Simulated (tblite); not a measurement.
**CH5AlOSi (SMILES [CH2]1[AlH][O][SiH2]1) at GFN1-xTB**

What is the energy change on altering one bond length of CH5AlOSi at GFN1-xTB? 

The calculation is run with tblite 0.8.0.

33 further runs of the same task are left out: 33 set aside as unsound or not needed.

### Step 1. Starting point

The species is CH5AlOSi (9 atoms), meant as a singlet with charge 0. SMILES: `[CH2]1[AlH][O][SiH2]1`. Geometry: a GFN2-xTB relaxation, a rough one for these elements and not checked as a minimum.

Bond lengths: C1–Al2 2.022 Å, Al2–O3 1.724 Å, C1–Si4 1.944 Å, O3–Si4 1.661 Å, C1–H5 1.091 Å, C1–H6 1.091 Å, Al2–H7 1.522 Å, Si4–H8 1.460 Å, Si4–H9 1.460 Å. Some angles: C1–Al2–O3 89.3°, Al2–C1–Si4 79.6°, Al2–O3–Si4 97.2°, C1–Si4–O3 93.9°, C1–Al2–H7 147.6°, O3–Al2–H7 123.2°, Al2–C1–H5 119.8°, Al2–C1–H6 120.4°, Si4–C1–H5 114.2°, Si4–C1–H6 114.6°.

### Step 2. Energy and forces at GFN1-xTB

Input file calc.py:

```python
"""GFN1-xTB energy and gradient with ASE"""
import json
import numpy as np
from ase import Atom, Atoms
from tblite.ase import TBLite
from ase.units import Debye

mol = Atoms([
    Atom("C", (-0.492270, 0.870890, -0.439370)),
    Atom("Al", (1.432100, 0.251130, -0.483010)),
    Atom("O", (0.992790, -1.109390, 0.481170)),
    Atom("Si", (-0.624410, -0.755180, 0.617160)),
    Atom("H", (-0.757520, 1.780160, 0.102780)),
    Atom("H", (-1.093340, 0.871400, -1.349580)),
    Atom("H", (2.852210, 0.503540, -0.968580)),
    Atom("H", (-1.377930, -1.846630, 0.007310)),
    Atom("H", (-0.931620, -0.565940, 2.032110)),
])
start = mol.get_positions()

mol.calc = TBLite(method="GFN1-xTB", accuracy=0.1, spin_polarization=1.0)
print(f"Energy: {mol.get_potential_energy():.6f} eV")
print(f"Dipole: {np.linalg.norm(mol.get_dipole_moment()) / Debye:.4f} D")
for a, q in zip(mol, mol.get_charges()):
    print(f"{a.symbol}{a.index + 1} {q:+.4f}")
print("Forces (eV/angstrom):")
for a, F in zip(mol, mol.get_forces()):
    print(f"{a.symbol:<2} {F[0]:11.6f} {F[1]:11.6f} {F[2]:11.6f}")
json.dump(dict(energy=mol.get_potential_energy(), forces=mol.get_forces().tolist(), dipole=mol.get_dipole_moment().tolist(), charges=mol.get_charges().tolist(),
               symbols=mol.get_chemical_symbols(), start=start.tolist(), final=mol.positions.tolist()), open("results.json", "w"))
```

Command:

```sh
$ python calc.py
```

Output:

```text
------------------------------------------------------------
  cycle        total energy    energy error   density error
------------------------------------------------------------
      1     -12.52924144359  -1.2621738E+01   4.2981155E-01
      2     -12.72292591574  -1.9368447E-01   2.1515926E-01
      3     -12.72287151940   5.4396344E-05   7.4872323E-02
      4     -12.72433626084  -1.4647414E-03   2.3228992E-02
      5     -12.72690065870  -2.5643979E-03   3.1821668E-03
      6     -12.72693872977  -3.8071066E-05   1.4645797E-03
      7     -12.72694335375  -4.6239779E-06   4.9359794E-04
      8     -12.72694446947  -1.1157253E-06   1.7721966E-04
      9     -12.72694462525  -1.5577605E-07   2.8665818E-05
     10     -12.72694462637  -1.1225492E-09   1.5503094E-05
     11     -12.72694462750  -1.1298429E-09   5.3345748E-06
     12     -12.72694462759  -8.7263530E-11   3.0202771E-06
     13     -12.72694462763  -4.6050275E-11   1.4831723E-08
------------------------------------------------------------

 total:                                   0.025 sec
Energy: -346.317803 eV
Dipole: 2.6800 D
C1 -0.2693
Al2 +0.4968
O3 -0.5103
Si4 +0.3850
H5 +0.0485
H6 +0.0483
H7 -0.0823
H8 -0.0583
H9 -0.0583
Forces (eV/angstrom):
C    -0.278621   -0.358638    0.302652
Al   -0.170392    1.151931   -0.696404
O    -0.347270   -0.804487    0.594334
Si    0.555922   -0.428663    0.148086
H     0.139588    0.321469   -0.053243
H     0.080487    0.163128   -0.312367
H     0.244107   -0.131621    0.029583
H    -0.089610    0.121005    0.118013
H    -0.134212   -0.034125   -0.130653
```

It took 1.1 s on 1 thread of Intel Xeon at 2.50GHz (Skylake/Cascade Lake), shared host.

### Step 3. The distorted shape, same level

Input file calc.py:

```python
import json
import numpy as np
from ase import Atom, Atoms
from tblite.ase import TBLite
from ase.units import Debye

system = Atoms([
    Atom("C", (-0.705293, 0.833027, -0.366532)),
    Atom("Al", (1.219077, 0.213267, -0.410172)),
    Atom("O", (0.779767, -1.147253, 0.554008)),
    Atom("Si", (-0.837433, -0.793043, 0.689998)),
    Atom("H", (-0.970543, 1.742297, 0.175618)),
    Atom("H", (-1.306363, 0.833537, -1.276742)),
    Atom("H", (2.852210, 0.503540, -0.968580)),
    Atom("H", (-1.590953, -1.884493, 0.080148)),
    Atom("H", (-1.144643, -0.603803, 2.104948)),
])
start = system.get_positions()

system.calc = TBLite(method="GFN1-xTB", accuracy=0.1, spin_polarization=1.0)
print(f"E: {system.get_potential_energy():.6f} eV")
print(f"Dipole: {np.linalg.norm(system.get_dipole_moment()) / Debye:.4f} D")
print("Charges:", np.round(system.get_charges(), 4))
print("Forces (eV/angstrom):")
for a, F in zip(system, system.get_forces()):
    print(f"{a.symbol:<2} {F[0]:11.6f} {F[1]:11.6f} {F[2]:11.6f}")
json.dump(dict(energy=system.get_potential_energy(), forces=system.get_forces().tolist(), dipole=system.get_dipole_moment().tolist(), charges=system.get_charges().tolist(),
               symbols=system.get_chemical_symbols(), start=start.tolist(), final=system.positions.tolist()), open("results.json", "w"))
```

Command:

```sh
$ python calc.py
```

Output:

```text
------------------------------------------------------------
  cycle        total energy    energy error   density error
------------------------------------------------------------
      1     -12.52714678250  -1.2614828E+01   4.2191092E-01
      2     -12.71704329429  -1.8989651E-01   2.1350102E-01
      3     -12.71626745700   7.7583729E-04   7.2162323E-02
      4     -12.71804434076  -1.7768838E-03   2.8576952E-02
      5     -12.72132008344  -3.2757427E-03   3.4552339E-03
      6     -12.72136484638  -4.4762948E-05   1.4379160E-03
      7     -12.72136792359  -3.0772091E-06   3.4136552E-04
      8     -12.72136850901  -5.8541489E-07   7.9187887E-05
      9     -12.72136853289  -2.3876069E-08   1.9193614E-05
     10     -12.72136853235   5.3812066E-10   1.6464147E-05
     11     -12.72136853348  -1.1376553E-09   7.3187701E-06
     12     -12.72136853375  -2.6593128E-10   8.3549446E-07
------------------------------------------------------------

 total:                                   0.066 sec
E: -346.166070 eV
Dipole: 2.8216 D
Charges: [-0.2421  0.4782 -0.5063  0.3877  0.0497  0.0495 -0.1029 -0.0569 -0.057 ]
Forces (eV/angstrom):
C    -0.450752   -0.344982    0.334084
Al    1.269583    1.387395   -1.174840
O    -0.483637   -0.780282    0.609377
Si    0.672292   -0.534981    0.189177
H     0.208379    0.320281   -0.074969
H     0.151526    0.167754   -0.325532
H    -1.147367   -0.338901    0.479508
H    -0.086923    0.141715    0.109766
H    -0.133101   -0.018000   -0.146572
```

Wall time 2 s (1 thread of Intel Xeon at 2.50GHz (Skylake/Cascade Lake), shared host).

### Step 4. What came out

At GFN1-xTB:

| quantity | value |
| --- | --- |
| first shape: total energy | -12.72694 Eh |
| first shape: dipole moment | 2.68 D |
| first shape: largest force on an atom | 1.357 eV/Å |
| distorted shape: total energy | -12.72137 Eh |
| distorted shape: dipole moment | 2.82 D |
| distorted shape: largest force on an atom | 2.217 eV/Å |
| energy change with the Al2–H7 bond stretched from 1.522 to 1.750 Å | 0.152 eV |

In words: With the Al2–H7 bond stretched from 1.522 to 1.750 Å the energy rises by 0.15 eV (14.6 kJ/mol). The first shape isn't relaxed at this level, so the change isn't measured from a minimum. The largest force (first shape) is 1.36 eV/Å: the shape isn't a stationary point for this species at this level.
